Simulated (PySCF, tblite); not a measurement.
**CH₈Br₂OSi₃: geometry, infrared bands and NMR shifts**

Aim: predict the infrared bands and NMR shifts of CH₈Br₂OSi₃ (`[SiH3]O[SiH2][SiH2]C(Br)Br`).

The runs use tblite 0.8.0 and PySCF 2.14.0, with density-fitted response routines of our own; the level of theory stands in each step. All values are computed, except where a source is named. Atoms are numbered from 0 throughout.

## 1. The molecule as given

15 atoms, charge 0, multiplicity 1; geometry from: force field or distance geometry start.

Bonds of the start (Å): Si0–O1 1.70, O1–Si2 1.68, Si2–Si3 2.25, Si3–C4 1.86, C4–Br5 1.92, C4–Br6 1.92, Si0–H7 1.49, Si0–H8 1.48, Si0–H9 1.47, Si2–H10 1.46, Si2–H11 1.49, Si3–H12 1.44, Si3–H13 1.46, C4–H14 1.12.

## 2. Relaxing the molecule with GFN2-xTB

Job settings and geometry (Å):

```
{"job": {"kind": "relax", "xc": "GFN2-xTB", "basis": "xTB"}, "charge": 0, "multiplicity": 1}
Si     2.662200    -0.676800    -0.405100
O      1.885200    -0.626700     1.103400
Si     0.203300    -0.646400     1.053600
Si    -0.661000     0.881500    -0.359400
C     -2.503300     0.603500    -0.423200
Br    -3.105400    -0.791800     0.755300
Br    -3.369200     2.266500    -0.013000
H      3.677800     0.416200    -0.398700
H      3.416900    -1.928500    -0.631600
H      1.705900    -0.398900    -1.487200
H     -0.385500    -1.934400     0.695400
H     -0.280200    -0.340300     2.431600
H     -0.014900     0.691100    -1.637400
H     -0.419400     2.194400     0.233100
H     -2.816800     0.298600    -1.455500
```

Run with:

```console
$ OMP_NUM_THREADS=1 python probes_run.py task.json out
```

The driver reads the jobs from task.json and runs them one after another.

The program printed:

```text
step      E/eV     max force
  0    -644.87137    2.253
  1    -645.08074    1.566
  2    -645.25443    0.862
  3    -645.33370    0.848
  4    -645.43142    0.643
  5    -645.48711    0.674
  6    -645.55496    0.710
  7    -645.60009    0.544
  8    -645.63061    0.556
  9    -645.65861    0.451
 10    -645.69064    0.462
 11    -645.71942    0.449
 12    -645.73866    0.281
 13    -645.74708    0.173
 14    -645.75127    0.166
 15    -645.75721    0.234
 16    -645.76510    0.307
 17    -645.77518    0.381
 18    -645.78520    0.324
 19    -645.79350    0.208
 20    -645.80074    0.226
 21    -645.80926    0.241
 22    -645.82020    0.297
 23    -645.83179    0.282
 24    -645.84026    0.193
 25    -645.84474    0.150
 26    -645.84768    0.125
 27    -645.85065    0.145
 28    -645.85322    0.138
 29    -645.85510    0.094
 30    -645.85660    0.097
 31    -645.85811    0.113
 32    -645.85965    0.108
 33    -645.86104    0.082
 34    -645.86218    0.078
 35    -645.86311    0.084
 36    -645.86386    0.068
 37    -645.86450    0.062
 38    -645.86508    0.062
 39    -645.86578    0.062
 40    -645.86672    0.090
 41    -645.86789    0.095
 42    -645.86900    0.074
 43    -645.86983    0.082
 44    -645.87056    0.081
 45    -645.87151    0.093
 46    -645.87279    0.112
 47    -645.87464    0.139
 48    -645.87702    0.152
 49    -645.87968    0.119
 50    -645.88185    0.133
 51    -645.88373    0.115
 52    -645.88505    0.095
 53    -645.88634    0.081
 54    -645.88808    0.126
 55    -645.89054    0.144
 56    -645.89295    0.127
 57    -645.89499    0.117
 58    -645.89644    0.112
 59    -645.89826    0.122
 60    -645.90123    0.133
 61    -645.90511    0.148
 62    -645.90807    0.143
 63    -645.91080    0.153
 64    -645.91385    0.156
 65    -645.91762    0.254
 66    -645.92157    0.276
 67    -645.92730    0.266
 68    -645.93349    0.211
 69    -645.93737    0.162
 70    -645.94081    0.142
 71    -645.94507    0.245
 72    -645.94960    0.238
 73    -645.95422    0.162
 74    -645.95800    0.096
 75    -645.95893    0.129
 76    -645.96016    0.084
 77    -645.96374    0.085
 78    -645.96546    0.110
 79    -645.96730    0.092
 80    -645.96804    0.061
 81    -645.96849    0.047
 82    -645.96885    0.041
 83    -645.96929    0.064
 84    -645.96979    0.075
 85    -645.97044    0.079
 86    -645.97115    0.060
 87    -645.97171    0.057
 88    -645.97204    0.041
 89    -645.97231    0.054
 90    -645.97258    0.048
 91    -645.97292    0.043
 92    -645.97328    0.044
 93    -645.97362    0.034
 94    -645.97390    0.039
 95    -645.97410    0.033
 96    -645.97429    0.033
 97    -645.97455    0.043
 98    -645.97499    0.054
 99    -645.97561    0.068
100    -645.97620    0.058
101    -645.97658    0.035
102    -645.97679    0.031
103    -645.97695    0.025
104    -645.97711    0.028
105    -645.97730    0.026
106    -645.97752    0.037
107    -645.97778    0.045
108    -645.97804    0.045
109    -645.97821    0.025
110    -645.97828    0.016
111    -645.97832    0.016
112    -645.97837    0.025
113    -645.97845    0.030
114    -645.97857    0.029
115    -645.97872    0.035
116    -645.97887    0.030
117    -645.97899    0.022
118    -645.97906    0.018
119    -645.97911    0.015
120    -645.97915    0.017
121    -645.97921    0.021
122    -645.97931    0.029
123    -645.97941    0.025
124    -645.97947    0.016
125    -645.97951    0.013
126    -645.97954    0.017
127    -645.97958    0.017
128    -645.97962    0.018
129    -645.97967    0.019
130    -645.97970    0.016
131    -645.97972    0.011
132    -645.97973    0.008
```

Along the way: (not every step is listed)

```tsv
step	energy from step 0 (eV)	largest force (eV/Å)
0	0.0000	2.2532
1	-0.2094	1.5657
2	-0.3831	0.8616
3	-0.4623	0.8481
4	-0.5601	0.6433
5	-0.6157	0.6742
6	-0.6836	0.7098
7	-0.7287	0.5442
8	-0.7592	0.5560
19	-0.9221	0.2076
30	-0.9852	0.0970
41	-0.9965	0.0947
52	-1.0137	0.0946
63	-1.0394	0.1533
74	-1.0866	0.0963
85	-1.0991	0.0789
96	-1.1029	0.0328
107	-1.1064	0.0448
118	-1.1077	0.0180
127	-1.1082	0.0175
128	-1.1082	0.0177
129	-1.1083	0.0193
130	-1.1083	0.0156
131	-1.1084	0.0106
132	-1.1084	0.0085
```

Close pairs (by a distance rule), those that changed most:

```tsv
bond	before (Å)	after (Å)	change (Å)
Si0–O1	1.698	1.625	-0.073
Si3–C4	1.864	1.932	+0.068
O1–Si2	1.683	1.617	-0.065
Si2–Si3	2.253	2.306	+0.052
Si0–H7	1.492	1.459	-0.033
C4–H14	1.121	1.088	-0.033
C4–Br5	1.923	1.953	+0.030
Si3–H12	1.445	1.474	+0.029
```

The next job starts from the end point, and lists it.

## 3. Harmonic vibrations with GFN2-xTB

Job settings and geometry (Å):

```
{"job": {"kind": "ir", "xc": "GFN2-xTB", "basis": "xTB"}, "charge": 0, "multiplicity": 1}
Si     3.229661    -0.821217    -0.327131
O      1.659611    -0.534017    -0.022233
Si     0.167173    -0.779051     0.550737
Si    -0.967631     1.035887    -0.306735
C     -2.859081     0.671720    -0.158332
Br    -3.288570     0.360887     1.721758
Br    -3.893357     2.173368    -0.836314
H      3.951866     0.222854     0.391038
H      3.556076    -2.159259     0.156753
H      3.342945    -0.712591    -1.778218
H     -0.290431    -2.089670     0.064401
H      0.259652    -0.848131     2.012368
H     -0.825508     1.384336    -1.731674
H     -0.834287     2.308156     0.420720
H     -3.212533    -0.205284    -0.696017
```

The program printed:

```text
mode    cm-1     km/mol
  1     -16.5      0.08
  2      21.9      0.54
  3      29.9      0.33
  4      45.8      0.85
  5      61.6      3.22
  6      72.3      2.44
  7     107.6      2.59
  8     130.3      3.51
  9     157.3      6.62
 10     199.9      4.54
 11     354.6     37.06
 12     439.1      5.89
 13     473.8      3.03
 14     497.0      4.03
 15     547.1     12.88
 16     563.2     15.04
 17     597.6      4.62
 18     609.6     28.18
 19     612.7     78.23
 20     639.3     22.52
 21     683.6   1098.53
 22     720.4     16.40
 23     756.3     76.08
 24     764.2     97.43
 25     777.3    199.19
 26     785.0    505.01
 27     806.5    102.22
 28     823.2    273.03
 29    1084.4      2.20
 30    1095.0    718.15
 31    1165.4    123.52
 32    2162.8    120.47
 33    2182.6    251.97
 34    2209.6    162.84
 35    2217.5    196.58
 36    2279.6    364.06
 37    2287.8    349.56
 38    2300.4    109.00
 39    2972.3      7.16
```

Which atoms move in the most intense modes:

```tsv
cm⁻¹	km/mol	atoms
684	1098.5	H13 30 %, H12 20 %, H11 17 %, H10 15 %
777	199.2	H8 61 %, H9 20 %, H7 13 %
785	505.0	H12 24 %, H13 24 %, H10 18 %, H11 18 %
823	273.0	H9 19 %, H7 18 %, H8 17 %, H10 11 %
1095	718.1	O1 79 %, Si2 11 %
2183	252.0	H12 77 %, H10 10 %
2280	364.1	H8 68 %, H9 24 %
2288	349.6	H9 56 %, H7 29 %, H8 11 %
```

## 4. Shielding tensors: PBE0/pcSseg-1

Settings changed since step 3:

```diff
@@ -1,2 +1,2 @@
-{"job": {"kind": "ir", "xc": "GFN2-xTB", "basis": "xTB"}, "charge": 0, "multiplicity": 1}
+{"job": {"kind": "nmr", "xc": "PBE0", "basis": "pcSseg-1"}, "charge": 0, "multiplicity": 1}
 Si     3.229661    -0.821217    -0.327131
```

Method: GIAO PBE0/pcSseg-1 NMR shielding, non-relativistic, gas phase.

The program printed:

```text
coarse grid: 64040 points
cycle   1  E = -6133.1663394476  dE = -1.898e+00  |g| = 1.233e+00  |ddm| = 3.762e+00
cycle   2  E = -6132.9335921588  dE =  2.327e-01  |g| = 1.421e+00  |ddm| = 1.853e+00
cycle   3  E = -6133.2656776792  dE = -3.321e-01  |g| = 4.167e-01  |ddm| = 1.603e+00
cycle   4  E = -6133.2958342926  dE = -3.016e-02  |g| = 6.690e-02  |ddm| = 3.187e-01
cycle   5  E = -6133.2960019588  dE = -1.677e-04  |g| = 3.433e-02  |ddm| = 6.814e-02
cycle   6  E = -6133.2962760874  dE = -2.741e-04  |g| = 9.249e-03  |ddm| = 3.618e-02
cycle   7  E = -6133.2962967314  dE = -2.064e-05  |g| = 1.145e-03  |ddm| = 8.652e-03
cycle   8  E = -6133.2962969964  dE = -2.650e-07  |g| = 2.327e-04  |ddm| = 1.676e-03
final grid: 127320 points
cycle   9  E = -6133.2963043262  dE = -2.035e-08  |g| = 2.716e-04  |ddm| = 1.250e-03
cycle  10  E = -6133.2963043181  dE =  8.058e-09  |g| = 3.531e-04  |ddm| = 6.878e-04
cycle  11  E = -6133.2963043401  dE = -2.202e-08  |g| = 4.763e-05  |ddm| = 3.593e-04
cycle  12  E = -6133.2963043406  dE = -4.347e-10  |g| = 8.630e-06  |ddm| = 4.672e-05
converged SCF energy = -6133.2963043406

GIAO shielding tensors (ppm)
atom      isotropic    diamagn.    paramagn.     s11        s22        s33       span
  0 Si     388.113     879.632    -491.519    352.590    353.589    458.159    105.569
  1 O      351.774     398.412     -46.638    260.860    388.136    406.325    145.466
  2 Si     383.382     878.902    -495.520    333.906    350.974    465.266    131.359
  3 Si     391.135     878.572    -487.437    341.095    366.866    465.443    124.348
  4 C      121.465     248.513    -127.049     65.379    147.157    151.858     86.479
  5 Br    1959.388    3121.449   -1162.061   1221.745   1785.579   2870.841   1649.096
  6 Br    1889.701    3119.279   -1229.579   1103.591   1680.014   2885.497   1781.906
  7 H       26.689      28.587      -1.898     22.924     25.282     31.861      8.937
  8 H       26.697      28.107      -1.410     23.245     25.093     31.753      8.507
  9 H       26.702      28.891      -2.189     22.894     25.378     31.834      8.941
 10 H       26.192      29.323      -3.131     22.147     26.878     29.551      7.403
 11 H       26.083      28.703      -2.621     21.769     27.154     29.325      7.556
 12 H       27.065      29.075      -2.011     22.329     26.637     32.228      9.899
 13 H       27.042      28.316      -1.274     23.926     27.266     29.933      6.007
 14 H       26.065      28.906      -2.841     19.652     27.029     31.513     11.862
```

Wall time 4 min (1 thread of Intel Xeon at 2.50GHz, shared host); peak memory 1 GiB.

The references, computed at this level on geometries of the same kind, shield at (ppm): 1H TMS 31.72, 13C TMS 186.9, 29Si TMS 349.2, 17O H2O 336.1, 79Br HBr 2622. Their shielding less the atom's gives the shift. The references are single molecules in the gas phase, so shifts against H2O, NH3, PH3, H3PO4 or CFCl3 are not on the usual liquid scales and can be off by tens of ppm. Atoms listed in one row are averaged.

```tsv
atoms	environment	σ (ppm)	δ (ppm)	δ scaled to CDCl3
C4	sp3 CH bonded to 2 Br and Si	121.5	65.5	32.3
H14	hydrogen on an sp3 CH bonded to 2 Br and Si	26.06	5.65	5.43
H10, H11	hydrogen on a silicon bonded to O, Si	26.14	5.58	–
H7, H8, H9	hydrogen on a silicon bonded to O	26.70	5.02	–
H12, H13	hydrogen on a silicon bonded to C, Si	27.05	4.66	–
Si2	silicon bonded to O, Si, 2 H	383.4	-34.2	–
Si0	silicon bonded to O, 3 H	388.1	-39.0	–
Si3	silicon bonded to C, Si, 2 H	391.1	-42.0	–
O1	oxygen bonded to 2 Si	351.8	-15.7	–
Br5, Br6	bromine bonded to C	1925	698	–
```

The scaled column applies a straight-line fit of computed shieldings to shifts measured in CDCl3, with any fitted terms for Cl, Br or S neighbours (root-mean-square error 0.16 ppm for H, 1.9 ppm for C).

Charges from the same density, by scheme (e):

```tsv
atoms	Mulliken	IAO	Hirshfeld	ESP fit
Si0	0.74	0.89	0.40	0.61
O1	-0.73	-0.90	-0.31	-0.39
Si2	0.65	0.75	0.32	0.39
Si3	0.37	0.44	0.22	0.32
C4	-0.47	-0.47	-0.09	-0.84
Br5, Br6	-0.08	-0.02	-0.03	0.06
```

Mayer bond orders: Si0–O1 0.91, O1–Si2 0.91, Si2–Si3 0.89, Si3–C4 0.71, C4–Br5 0.98, C4–Br6 1.00.

The fields below are evaluated on a grid from the run's orbitals.

Frontier orbitals at PBE0/pcSseg-1, with the share of their density that lies nearest to each atom:

```tsv
orbital	energy (eV)	lies on
HOMO	-7.68	Br6 44 %; Br5 16 %; C4 11 %
LUMO	-1.43	C4 18 %; Br5, Br6 about 17 % each; Si3 11 %
```

ELF in a plane through or near 6 of the atoms.

Ten even steps from '0' (0.00) to '9' (1.00):
```
0000000000000000000000000000
0000000000000000000000000000
0000000000000000100000000000
0000000000000025630024410000
0000000100000069970157741000
0000002420000179980278863100
0000025640000069871173436310
0000024322450042112254628520
0000010615871251708662358630
0000121648483492329376688620
0002797118481189568243133200
0005999726767728314772000000
0006999812424703003665300000
0003999700111111016667730000
0000277200024420037888741000
0000000000001100037888630000
0000000000000000015666410000
0000000000000000001332100000
0000000000000000000000000000
0000000000000000000000000000
```
The map spans 13.9 Å across and 9.0 Å up, centred on the molecule. Atoms in the plane (x, y in Å): Si0 (-3.3, 0.3), O1 (-1.7, 0.0), Si2 (-0.4, -0.9), Si3 (1.2, 0.7), C4 (2.9, -0.1), Br6 (4.4, 1.2).

log10 of the density (e/Å³) in the same plane.

Ten even steps from '0' (-4.0) to '9' (2.8):
```
0000000000000000000000000000
0000000000000000100000000000
0000000100000112221122221000
0000011111001123332233332100
0000122222111234433334443210
0001223332212244543345554320
0001234443332345554456765321
0002345554443345654457965431
0012345755554456755556765431
0012345876765555655655554321
0013455556765555555665443221
0013455545657855445554433210
0012455444457754444555432100
0012344333445544344555432100
0001223222344443334555432000
0001112111233332234444432000
0000011001122222223443321000
0000000000112211112332210000
0000000000000000001111100000
0000000000000000000000000000
```
The map spans 13.9 Å across and 9.0 Å up, centred on the molecule. Atoms in the plane (x, y in Å): Si0 (-3.3, 0.3), O1 (-1.7, 0.0), Si2 (-0.4, -0.9), Si3 (1.2, 0.7), C4 (2.9, -0.1), Br6 (4.4, 1.2).

On the surface of density 0.002 e/bohr³ the electrostatic potential runs from -0.62 V near Br6 to 1.44 V near H9.

## 5. Outcome

```
                                                                quantity                       value
                               strongest single infrared mode (GFN2-xTB)       684 cm⁻¹, 1099 km/mol
                                            zero-point energy (GFN2-xTB)               48.9 kcal/mol
                                  13C shifts against TMS (PBE0/pcSseg-1)                    65.5 ppm
  1H shifts against TMS (PBE0/pcSseg-1, means over atoms taken as alike)  5.65, 5.58, 5.02, 4.66 ppm
                                 29Si shifts against TMS (PBE0/pcSseg-1)     -34.2, -39.0, -42.0 ppm
                                  17O shifts against H2O (PBE0/pcSseg-1)                   -15.7 ppm
79Br shifts against HBr (PBE0/pcSseg-1, means over atoms taken as alike)                     698 ppm
                                   surface potential, least and greatest          -0.62 V and 1.44 V
```

**Reading.** The optimisation took 132 steps and gained 1.108 eV; among the close pairs (by a distance rule), Si0–O1 changed most, from 1.698 to 1.625 Å. The lowest mode is slightly imaginary (16i cm⁻¹), a soft motion within the noise of the Hessian, so the minimum is not strictly shown. The strongest single mode, at 684 cm⁻¹, is spread over several atoms, H13, H12, H11, H10 among them. Unscaled tight-binding wavenumbers are off by several per cent, some by more. Its intensities can rank the bands wrongly. C4 stands next to heavy halogen, whose spin-orbit shielding this run leaves out, so the computed shift lies too far downfield, most of all for carbon beside Br or I. The most deshielded hydrogen is H14 (hydrogen on an sp3 CH bonded to 2 Br and Si), at 5.65 ppm: its carbon carries Br, which withdraws density. At PBE0/pcSseg-1: Shielding is most anisotropic at Br5, Br6 (span 1716 ppm, paramagnetic term -1196 ppm). By nearest atom (PBE0/pcSseg-1), the HOMO sits on Br6 44 %; Br5 16 % and the LUMO on C4 18 %; Br5, Br6 about 17 % each. Spin-orbit coupling is left out, which matters for shieldings and couplings at and beside the heavy atoms.
